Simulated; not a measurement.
# C2H6BN: the cost of one run

Computed with an electronic-structure code, Gaussian basis. Level: the settings change from run to run.

### 1 The molecule

The geometry comes from an earlier relaxation with PBE0-D4 in a triple-zeta def2 set; it is a stationary point, not always the lowest conformer.

10 atoms, charge 0, spin multiplicity 1.

Atoms are counted from 1 here; the program's logs count them from 0.

Bond lengths: C1–B2 1.548 Å, C1–H5 1.094 Å, C1–H6 1.094 Å, C1–H7 1.092 Å, B2–C3 1.565 Å, B2–N4 1.347 Å, C3–N4 1.468 Å, C3–H8 1.091 Å, C3–H9 1.090 Å, N4–H10 1.002 Å. Angles: B2–C1–H5 110.2°, B2–C1–H6 110.2°, B2–C1–H7 113.2°, H5–C1–H6 106.1°, H5–C1–H7 108.5°, H6–C1–H7 108.5°, C1–B2–C3 153.3°, C1–B2–N4 146.7°, C3–B2–N4 60.0°, B2–C3–N4 52.6°, B2–C3–H8 121.7°, B2–C3–H9 121.8°, N4–C3–H8 116.6°, N4–C3–H9 116.6°, H8–C3–H9 113.3°, B2–N4–C3 67.4°, B2–N4–H10 158.0°, C3–N4–H10 134.6°.

### 2 PBE-QIDH/def2-TZVPD

Options: multiplicity 3, a point charge of 0.50 e beside it.

The input, in.yaml:

```yaml
crystal:
  periodic: [false, false, false]
  atoms:
    - {symbol: C, position_ang: [-1.001538, 0.915142, -0.833299]}
    - {symbol: B, position_ang: [0.025874, 0.043260, -0.070731]}
    - {symbol: C, position_ang: [0.448679, -0.947702, 1.064287]}
    - {symbol: N, position_ang: [1.303327, -0.375622, 0.016396]}
    - {symbol: H, position_ang: [-1.825669, 0.294848, -1.198378]}
    - {symbol: H, position_ang: [-1.450973, 1.647476, -0.155806]}
    - {symbol: H, position_ang: [-0.567940, 1.448673, -1.681185]}
    - {symbol: H, position_ang: [0.631864, -0.606688, 2.083797]}
    - {symbol: H, position_ang: [0.245266, -2.016990, 0.998029]}
    - {symbol: H, position_ang: [2.274209, -0.453499, -0.220111]}
basis:
  gaussian: {orbitals: def2-TZVPD, point_charges: [{charge: 0.50, position_ang: [5.977, 0.868, -0.053]}]}
magnetization: {spin_polarized: true, initial_magnetization: 2}
hamiltonian: {xc: {name: PBE-QIDH}}
```

Run with:

```
$ dft run in.yaml --threads 2 --pin off --events-out ev --progress --plain --max-ram 4352MiB
```

Q: Estimate wall time and peak memory on 2 threads of Arm Neoverse V1, shared host.

About 56 s, with a peak of 0.6 GiB.
